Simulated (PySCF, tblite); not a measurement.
# CH₆SSi: metal-cation adducts, NMR shifts

Wanted: metal-cation adducts, NMR shifts for CH₆SSi (`CS[SiH3]`).

Programs: tblite 0.8.0 and PySCF 2.14.0, with routines of our own; each step states its level. All values are computed. Atoms count from 0.

### 1 The starting structure

9 atoms, charge 0, multiplicity 1; geometry from: start built from the parent or by distance geometry.

### 2 Geometry optimisation with GFN2-xTB

Job settings and geometry (Å):

```
{"job": {"kind": "relax", "xc": "GFN2-xTB", "basis": "xTB"}, "charge": 0, "multiplicity": 1}
C      1.605700    -0.138100     0.086800
S      0.300000     0.531800    -1.041100
Si    -1.555300     0.122500    -0.035700
H      2.083600    -0.935600    -0.471500
H      2.333100     0.656000     0.264100
H      1.105200    -0.446800     1.029000
H     -1.387300    -0.754200     1.110000
H     -2.436300    -0.427300    -1.057100
H     -2.021400     1.403700     0.492200
```

The run is started by

```console
$ OMP_NUM_THREADS=1 python redox_run.py task.json out
```

The driver reads the jobs from task.json and runs them one after another.

What it wrote:

```text
step      E/eV     max force
  0    -277.25523    0.983
  1    -277.27580    0.477
  2    -277.29099    0.354
  3    -277.29695    0.215
  4    -277.30240    0.189
  5    -277.30595    0.203
  6    -277.30847    0.169
  7    -277.31034    0.151
  8    -277.31228    0.181
  9    -277.31414    0.140
 10    -277.31545    0.082
 11    -277.31604    0.056
 12    -277.31639    0.073
 13    -277.31681    0.084
 14    -277.31735    0.084
 15    -277.31787    0.077
 16    -277.31825    0.063
 17    -277.31851    0.045
 18    -277.31872    0.040
 19    -277.31887    0.033
 20    -277.31900    0.034
 21    -277.31912    0.038
 22    -277.31927    0.041
 23    -277.31944    0.046
 24    -277.31959    0.044
 25    -277.31974    0.039
 26    -277.31990    0.045
 27    -277.32009    0.047
 28    -277.32026    0.052
 29    -277.32041    0.047
 30    -277.32055    0.034
 31    -277.32073    0.046
 32    -277.32090    0.042
 33    -277.32102    0.034
 34    -277.32112    0.039
 35    -277.32129    0.049
 36    -277.32172    0.107
 37    -277.32301    0.212
 38    -277.32339    0.429
 39    -277.32741    0.315
 40    -277.33131    0.295
 41    -277.33204    0.406
 42    -277.34052    0.093
 43    -277.34347    0.091
 44    -277.34367    0.308
 45    -277.34661    0.146
 46    -277.34784    0.141
 47    -277.35276    0.184
 48    -277.35577    0.062
 49    -277.35672    0.059
 50    -277.35721    0.073
 51    -277.35749    0.067
 52    -277.35827    0.074
 53    -277.35912    0.085
 54    -277.36018    0.089
 55    -277.36069    0.079
 56    -277.36108    0.040
 57    -277.36122    0.023
 58    -277.36129    0.022
 59    -277.36134    0.024
 60    -277.36142    0.026
 61    -277.36154    0.033
 62    -277.36183    0.077
 63    -277.36236    0.127
 64    -277.36321    0.171
 65    -277.36434    0.170
 66    -277.36554    0.112
 67    -277.36652    0.079
 68    -277.36731    0.149
 69    -277.36791    0.224
 70    -277.37004    0.130
 71    -277.37182    0.079
 72    -277.37430    0.161
 73    -277.37528    0.104
 74    -277.37665    0.101
 75    -277.38055    0.201
 76    -277.38293    0.169
 77    -277.38551    0.187
 78    -277.38716    0.106
 79    -277.38810    0.059
 80    -277.38835    0.054
 81    -277.38845    0.051
 82    -277.38858    0.047
 83    -277.38874    0.042
 84    -277.38885    0.053
 85    -277.38901    0.064
 86    -277.38918    0.054
 87    -277.38930    0.027
 88    -277.38936    0.032
 89    -277.38940    0.017
 90    -277.38942    0.020
 91    -277.38945    0.012
 92    -277.38946    0.009
```

Step by step: (not every step is listed)

```
step  energy from step 0 (eV)  largest force (eV/Å)
   0                   0.0000                0.9833
   1                  -0.0206                0.4773
   2                  -0.0358                0.3539
   3                  -0.0417                0.2152
   4                  -0.0472                0.1885
   5                  -0.0507                0.2032
   6                  -0.0532                0.1687
   7                  -0.0551                0.1509
   8                  -0.0571                0.1814
  15                  -0.0626                0.0766
  22                  -0.0640                0.0407
  29                  -0.0652                0.0466
  36                  -0.0665                0.1067
  43                  -0.0882                0.0913
  50                  -0.1020                0.0728
  57                  -0.1060                0.0232
  64                  -0.1080                0.1711
  71                  -0.1166                0.0786
  78                  -0.1319                0.1064
  85                  -0.1338                0.0636
  87                  -0.1341                0.0274
  88                  -0.1341                0.0322
  89                  -0.1342                0.0174
  90                  -0.1342                0.0203
  91                  -0.1342                0.0117
  92                  -0.1342                0.0085
```

Close pairs (by a distance rule), those that changed most:

```csv
bond,before (Å),after (Å),change (Å)
C0–S1,1.851,1.822,-0.029
C0–H5,1.111,1.086,-0.025
S1–Si2,2.150,2.141,-0.009
Si2–H6,1.452,1.460,+0.007
Si2–H7,1.457,1.450,-0.007
C0–H4,1.091,1.086,-0.006
Si2–H8,1.462,1.460,-0.002
C0–H3,1.084,1.085,+0.000
```

The next job starts from the end point, and lists it.

### 3 Harmonic vibrations with GFN2-xTB

Job settings and geometry (Å):

```
{"job": {"kind": "ir", "xc": "GFN2-xTB", "basis": "xTB"}, "charge": 0, "multiplicity": 1}
C      1.518858    -0.140748     0.107829
S      0.249323    -0.347385    -1.182006
Si    -1.509697     0.133826    -0.060319
H      2.474808    -0.371933    -0.349870
H      1.515990     0.885178     0.462894
H      1.323283    -0.827476     0.925502
H     -1.594545    -0.795599     1.062143
H     -2.579989    -0.023725    -1.025473
H     -1.370907     1.499849     0.436180
```

What it wrote:

```text
mode    cm-1     km/mol
  1     110.2      0.25
  2     121.8      0.07
  3     185.0      1.00
  4     510.8     45.13
  5     535.7     52.74
  6     559.5     45.77
  7     721.3     19.70
  8     737.0    156.93
  9     768.0    438.79
 10     796.2    230.83
 11     946.1      0.21
 12     958.6      2.04
 13    1322.1      2.24
 14    1453.3      3.99
 15    1460.8      7.62
 16    2282.8    327.19
 17    2299.9    145.17
 18    2386.4    216.78
 19    3028.6      5.63
 20    3032.9     11.18
 21    3059.8      1.75
ZPE 163.151  H(298)-E 181.138  G(298)-E 87.395 kJ/mol  S 314.42 J/(mol K)
```

Which atoms move in the most intense modes:

| cm⁻¹ | km/mol | atoms |
| --- | --- | --- |
| 536 | 52.7 | H8 45 %, H6 44 % |
| 560 | 45.8 | H7 41 %, H6 16 %, H8 15 %, Si2 15 % |
| 737 | 156.9 | H7 59 %, H6 19 %, H8 17 % |
| 768 | 438.8 | H7 34 %, H8 27 %, H6 25 % |
| 796 | 230.8 | H8 48 %, H6 47 % |
| 2283 | 327.2 | H8 54 %, H6 41 % |
| 2300 | 145.2 | H6 55 %, H8 43 % |
| 2386 | 216.8 | H7 97 % |

### 4 Relaxing the molecule at PBE0-D3(BJ)/def2-SVP

The job, as its differences from that of step 3:

```diff
@@ -1,2 +1,2 @@
-{"job": {"kind": "ir", "xc": "GFN2-xTB", "basis": "xTB"}, "charge": 0, "multiplicity": 1}
+{"job": {"xc": "PBE0", "basis": "def2-SVP", "d3": "d3bj", "grid": 1, "kind": "geom"}, "charge": 0, "multiplicity": 1}
 C      1.518858    -0.140748     0.107829
```

What it wrote:

```text
step   0  E = -728.85195486  max force = 0.021338
step   1  E = -728.85501636  max force = 0.002035
step   2  E = -728.85504333  max force = 0.000410
step   3  E = -728.85504569  max force = 0.000222
optimisation converged
```

Wall time 7 s (1 thread of Arm Neoverse V2, shared host).

Along the way:

```csv
step,energy from step 0 (eV),largest force component (eV/Å)
0,0.0000,1.0972
1,-0.0833,0.1046
2,-0.0840,0.0211
3,-0.0841,0.0114
```

Close pairs (by a distance rule), those that changed most:

| bond | before (Å) | after (Å) | change (Å) |
| --- | --- | --- | --- |
| Si2–H7 | 1.450 | 1.491 | +0.041 |
| Si2–H6 | 1.460 | 1.496 | +0.036 |
| Si2–H8 | 1.460 | 1.496 | +0.036 |
| C0–H5 | 1.086 | 1.099 | +0.014 |
| C0–H4 | 1.086 | 1.099 | +0.014 |
| C0–H3 | 1.085 | 1.098 | +0.013 |
| S1–Si2 | 2.141 | 2.138 | -0.003 |
| C0–S1 | 1.822 | 1.823 | +0.001 |

The next job starts from the end point, and lists it.

| at the end point | value |
| --- | --- |
| point group (found at 0.08 Å tolerance) | Cs |
| rotational constants (GHz, main isotopes) | 13.949, 4.204, 3.432 |
| dipole moment (D) | 1.47 |

### 5 Harmonic vibrations (CH6SSi): PBE0-D3(BJ)/def2-SVP

Job settings and geometry (Å):

```
{"job": {"xc": "PBE0", "basis": "def2-SVP", "d3": "d3bj", "grid": 2, "kind": "hessian"}, "charge": 0, "multiplicity": 1}
C      1.533826    -0.140067     0.092221
S      0.269968    -0.319701    -1.208580
Si    -1.486367     0.123991    -0.073034
H      2.500385    -0.373484    -0.373765
H      1.569075     0.888229     0.479359
H      1.363274    -0.844057     0.919218
H     -1.643238    -0.820657     1.076383
H     -2.631600    -0.019691    -1.016336
H     -1.446747     1.515194     0.475784
```

What it wrote:

```text
coarse grid: 8056 points
cycle   1  E = -728.7658418049  dE = -8.432e-02  |g| = 1.939e-01  |ddm| = 2.721e+00
cycle   2  E = -728.7676307959  dE = -1.789e-03  |g| = 1.815e-01  |ddm| = 5.857e-01
cycle   3  E = -728.7780681776  dE = -1.044e-02  |g| = 2.444e-02  |ddm| = 3.026e-01
cycle   4  E = -728.7782483699  dE = -1.802e-04  |g| = 7.590e-03  |ddm| = 3.925e-02
cycle   5  E = -728.7782652124  dE = -1.684e-05  |g| = 2.733e-03  |ddm| = 1.237e-02
cycle   6  E = -728.7782673009  dE = -2.088e-06  |g| = 4.739e-04  |ddm| = 3.327e-03
final grid: 67112 points
cycle   7  E = -728.8550298133  dE = -7.160e-06  |g| = 5.146e-03  |ddm| = 1.822e-02
cycle   8  E = -728.8550257834  dE =  4.030e-06  |g| = 6.372e-03  |ddm| = 1.163e-02
cycle   9  E = -728.8550368035  dE = -1.102e-05  |g| = 3.692e-04  |ddm| = 6.595e-03
cycle  10  E = -728.8550368457  dE = -4.224e-08  |g| = 6.789e-05  |ddm| = 5.163e-04
cycle  11  E = -728.8550368471  dE = -1.377e-09  |g| = 2.211e-05  |ddm| = 1.307e-04
cycle  12  E = -728.8550368473  dE = -1.703e-10  |g| = 3.754e-06  |ddm| = 3.789e-05
cycle  13  E = -728.8550368473  dE = -4.775e-12  |g| = 6.430e-07  |ddm| = 5.354e-06
converged SCF energy = -728.8550368473

mode    cm-1
  1     120.0
  2     135.9
  3     178.2
  4     517.5
  5     623.4
  6     633.0
  7     731.2
  8     912.8
  9     915.7
 10     961.9
 11     964.0
 12     983.5
 13    1335.2
 14    1448.4
 15    1452.9
 16    2217.7
 17    2218.1
 18    2257.4
 19    3064.8
 20    3175.4
 21    3188.8
ZPE 167.691  H(298)-E 184.991  G(298)-E 92.292 kJ/mol  S 310.91 J/(mol K)
```

It took 60 s on 1 thread of Arm Neoverse V2, shared host; peak memory 1.2 GiB.

Zero-point energy 167.69 kJ/mol (xTB gave 163.15).

### 6 Single point (CH6SSi): wB97X-D3(BJ)/def2-TZVP

Geometry: PBE0-D3(BJ)/def2-SVP.

The job, as its differences from that of step 5:

```diff
@@ -1,2 +1,2 @@
-{"job": {"xc": "PBE0", "basis": "def2-SVP", "d3": "d3bj", "grid": 2, "kind": "hessian"}, "charge": 0, "multiplicity": 1}
+{"job": {"kind": "sp", "xc": "wB97X", "basis": "def2-TZVP", "d3": "d3bj", "grid": 2}, "charge": 0, "multiplicity": 1}
 C      1.533826    -0.140067     0.092221
```

What it wrote:

```text
coarse grid: 8056 points
cycle   1  E = -729.4964252939  dE = -8.149e-02  |g| = 2.654e-01  |ddm| = 2.053e+00
cycle   2  E = -729.5142442547  dE = -1.782e-02  |g| = 1.705e-01  |ddm| = 3.527e-01
cycle   3  E = -729.5211253834  dE = -6.881e-03  |g| = 2.915e-02  |ddm| = 1.386e-01
cycle   4  E = -729.5214006116  dE = -2.752e-04  |g| = 9.773e-03  |ddm| = 3.162e-02
cycle   5  E = -729.5214338746  dE = -3.326e-05  |g| = 3.504e-03  |ddm| = 1.190e-02
cycle   6  E = -729.5214382410  dE = -4.366e-06  |g| = 8.190e-04  |ddm| = 3.609e-03
final grid: 67112 points
cycle   7  E = -729.5221671595  dE = -1.662e-05  |g| = 2.562e-03  |ddm| = 1.328e-02
cycle   8  E = -729.5221678560  dE = -6.965e-07  |g| = 2.011e-03  |ddm| = 2.619e-03
cycle   9  E = -729.5221687358  dE = -8.798e-07  |g| = 1.597e-04  |ddm| = 1.195e-03
cycle  10  E = -729.5221687495  dE = -1.364e-08  |g| = 7.089e-05  |ddm| = 2.746e-04
cycle  11  E = -729.5221687515  dE = -2.005e-09  |g| = 1.872e-05  |ddm| = 9.484e-05
converged SCF energy = -729.5221687515
```

It took 3.7 s on 1 thread of Arm Neoverse V2, shared host; peak memory 0.58 GiB.

### 7 Relaxing the molecule with GFN2-xTB

This step treats CH₆CuSSi+, `CS[SiH3].[Cu+]`.

Job settings and geometry (Å):

```
{"job": {"kind": "relax", "xc": "GFN2-xTB", "basis": "xTB"}, "charge": 1, "multiplicity": 1}
C      1.550100    -0.146200     0.086900
S      0.259200    -0.311000    -1.231600
Si    -1.468900     0.116400    -0.069800
H      2.497900    -0.358900    -0.394400
H      1.565900     0.884400     0.490700
H      1.352300    -0.845800     0.910400
H     -1.642800    -0.814800     1.065400
H     -2.620200    -0.010700    -1.011300
H     -1.437700     1.508400     0.474600
Cu     0.592500    -0.842800    -3.614000
```

What it wrote:

```text
step      E/eV     max force
  0    -371.10310    2.611
  1    -371.22146    1.452
  2    -371.30300    0.731
  3    -371.33568    0.689
  4    -371.40133    0.652
  5    -371.43776    0.745
  6    -371.45879    0.572
  7    -371.47697    0.302
  8    -371.48288    0.286
  9    -371.49282    0.249
 10    -371.49903    0.204
 11    -371.50127    0.145
 12    -371.50292    0.125
 13    -371.50568    0.201
 14    -371.50866    0.255
 15    -371.51165    0.224
 16    -371.51433    0.140
 17    -371.51703    0.139
 18    -371.52014    0.218
 19    -371.52402    0.311
 20    -371.52883    0.340
 21    -371.53567    0.303
 22    -371.54585    0.359
 23    -371.55956    0.410
 24    -371.57392    0.407
 25    -371.58539    0.367
 26    -371.59509    0.271
 27    -371.60360    0.289
 28    -371.61182    0.377
 29    -371.62086    0.376
 30    -371.63499    0.274
 31    -371.64868    0.396
 32    -371.67533    0.524
 33    -371.70308    0.542
 34    -371.72712    0.557
 35    -371.74122    0.420
 36    -371.74767    0.237
 37    -371.75256    0.231
 38    -371.75580    0.178
 39    -371.76031    0.118
 40    -371.76142    0.108
 41    -371.76239    0.083
 42    -371.76281    0.059
 43    -371.76338    0.067
 44    -371.76380    0.057
 45    -371.76413    0.044
 46    -371.76442    0.056
 47    -371.76483    0.071
 48    -371.76547    0.087
 49    -371.76637    0.083
 50    -371.76722    0.052
 51    -371.76770    0.049
 52    -371.76791    0.044
 53    -371.76808    0.039
 54    -371.76841    0.039
 55    -371.76906    0.064
 56    -371.77012    0.098
 57    -371.77121    0.092
 58    -371.77192    0.043
 59    -371.77221    0.044
 60    -371.77239    0.047
 61    -371.77274    0.061
 62    -371.77325    0.073
 63    -371.77377    0.059
 64    -371.77405    0.042
 65    -371.77419    0.028
 66    -371.77429    0.025
 67    -371.77440    0.026
 68    -371.77452    0.028
 69    -371.77463    0.033
 70    -371.77476    0.034
 71    -371.77494    0.045
 72    -371.77525    0.071
 73    -371.77567    0.057
 74    -371.77611    0.076
 75    -371.77639    0.044
 76    -371.77673    0.030
 77    -371.77686    0.019
 78    -371.77689    0.013
 79    -371.77690    0.010
```

Hardware: 1 thread of Arm Neoverse V2, shared host.

Along the way: (not every step is listed)

```
step  energy from step 0 (eV)  largest force (eV/Å)
   0                   0.0000                2.6109
   1                  -0.1184                1.4521
   2                  -0.1999                0.7312
   3                  -0.2326                0.6892
   4                  -0.2982                0.6522
   5                  -0.3347                0.7452
   6                  -0.3557                0.5724
   7                  -0.3739                0.3018
   8                  -0.3798                0.2865
  14                  -0.4056                0.2547
  20                  -0.4257                0.3395
  26                  -0.4920                0.2710
  32                  -0.5722                0.5241
  38                  -0.6527                0.1782
  44                  -0.6607                0.0569
  50                  -0.6641                0.0523
  56                  -0.6670                0.0977
  62                  -0.6702                0.0730
  68                  -0.6714                0.0280
  74                  -0.6730                0.0762
  75                  -0.6733                0.0444
  76                  -0.6736                0.0299
  77                  -0.6738                0.0193
  78                  -0.6738                0.0131
  79                  -0.6738                0.0105
```

Close pairs (by a distance rule), those that changed most:

| bond | before (Å) | after (Å) | change (Å) |
| --- | --- | --- | --- |
| S1–Cu9 | 2.464 | 2.233 | -0.231 |
| S1–Si2 | 2.126 | 2.254 | +0.128 |
| Si2–H7 | 1.493 | 1.454 | -0.039 |
| Si2–H8 | 1.495 | 1.460 | -0.035 |
| Si2–H6 | 1.479 | 1.455 | -0.024 |
| C0–H4 | 1.107 | 1.084 | -0.023 |
| C0–S1 | 1.853 | 1.833 | -0.019 |
| C0–H5 | 1.099 | 1.086 | -0.013 |

The final coordinates are the input of the step that follows.

### 8 Infrared spectrum with GFN2-xTB

Job settings and geometry (Å):

```
{"job": {"kind": "ir", "xc": "GFN2-xTB", "basis": "xTB"}, "charge": 1, "multiplicity": 1}
C      1.533140    -0.251934     0.011436
S      0.188042    -0.853651    -1.078957
Si    -1.594983     0.071140    -0.055970
H      2.465247    -0.663683    -0.359730
H      1.567493     0.831397     0.015030
H      1.343805    -0.631167     1.010844
H     -1.628709    -0.690664     1.183089
H     -2.625215    -0.188355    -1.048247
H     -1.195640     1.467540     0.091128
Cu     0.595023     0.088319    -3.061743
```

What it wrote:

```text
mode    cm-1     km/mol
  1      80.1      1.91
  2      93.1      0.56
  3     134.6      1.99
  4     154.5      0.18
  5     166.0      1.75
  6     246.1      7.78
  7     405.4     83.19
  8     531.5     40.40
  9     537.5     40.63
 10     691.1    139.12
 11     706.7     43.60
 12     724.1     91.12
 13     757.1    355.24
 14     941.3      0.10
 15     957.2      2.42
 16    1321.3      2.08
 17    1425.4      9.62
 18    1436.2     22.66
 19    2311.2    125.46
 20    2354.5     70.70
 21    2369.6    157.53
 22    3046.3      3.71
 23    3057.7      0.62
 24    3066.4      1.69
ZPE 164.575  H(298)-E 188.075  G(298)-E 77.638 kJ/mol  S 370.41 J/(mol K)
```

Hardware: 1 thread of Arm Neoverse V2, shared host.

Which atoms move in the most intense modes:

```csv
cm⁻¹,km/mol,atoms
405,83.2,"S1 51 %, Si2 43 %"
691,139.1,"H7 59 %, H6 25 %, H8 11 %"
707,43.6,"C0 41 %, S1 23 %, H8 17 %"
724,91.1,"H8 37 %, H6 29 %, C0 16 %"
757,355.2,"H8 32 %, H6 31 %, H7 30 %"
2311,125.5,H8 96 %
2354,70.7,"H6 79 %, H7 18 %"
2370,157.5,"H7 78 %, H6 17 %"
```

### 9 Relaxing the molecule at PBE0-D3(BJ)/def2-SVP

This step treats CH6CuSSi+, `CS[SiH3].[Cu+]`.

The job, as its differences from that of step 8:

```diff
@@ -1,2 +1,2 @@
-{"job": {"kind": "ir", "xc": "GFN2-xTB", "basis": "xTB"}, "charge": 1, "multiplicity": 1}
+{"job": {"xc": "PBE0", "basis": "def2-SVP", "d3": "d3bj", "grid": 1, "kind": "geom"}, "charge": 1, "multiplicity": 1}
 C      1.533140    -0.251934     0.011436
```

What it wrote:

```text
step   0  E = -2368.66462900  max force = 0.018930
step   1  E = -2368.66799938  max force = 0.002384
step   2  E = -2368.66810115  max force = 0.000995
step   3  E = -2368.66813222  max force = 0.000561
step   4  E = -2368.66814353  max force = 0.000510
step   5  E = -2368.66815634  max force = 0.000553
step   6  E = -2368.66816265  max force = 0.000747
step   7  E = -2368.66816404  max force = 0.000580
step   8  E = -2368.66816265  max force = 0.000255
optimisation converged
```

Wall time 47 s (1 thread of Arm Neoverse V2, shared host).

Along the way:

```
step  energy from step 0 (eV)  largest force component (eV/Å)
   0                   0.0000                          0.9734
   1                  -0.0917                          0.1226
   2                  -0.0945                          0.0512
   3                  -0.0953                          0.0288
   4                  -0.0956                          0.0262
   5                  -0.0960                          0.0284
   6                  -0.0962                          0.0384
   7                  -0.0962                          0.0298
   8                  -0.0962                          0.0131
```

Distances of close pairs at the start and the end, largest changes first:

| bond | before (Å) | after (Å) | change (Å) |
| --- | --- | --- | --- |
| S1–Si2 | 2.254 | 2.218 | -0.036 |
| Si2–H7 | 1.454 | 1.484 | +0.030 |
| Si2–H6 | 1.455 | 1.484 | +0.029 |
| S1–Cu9 | 2.233 | 2.204 | -0.029 |
| Si2–H8 | 1.460 | 1.487 | +0.027 |
| C0–H4 | 1.084 | 1.097 | +0.013 |
| C0–H5 | 1.086 | 1.099 | +0.013 |
| C0–H3 | 1.084 | 1.097 | +0.013 |

The next job starts from the end point, and lists it.

| at the end point | value |
| --- | --- |
| point group (found at 0.08 Å tolerance) | C1 |
| rotational constants (GHz, main isotopes) | 3.899, 1.710, 1.313 |

[end of part 1 of 4]
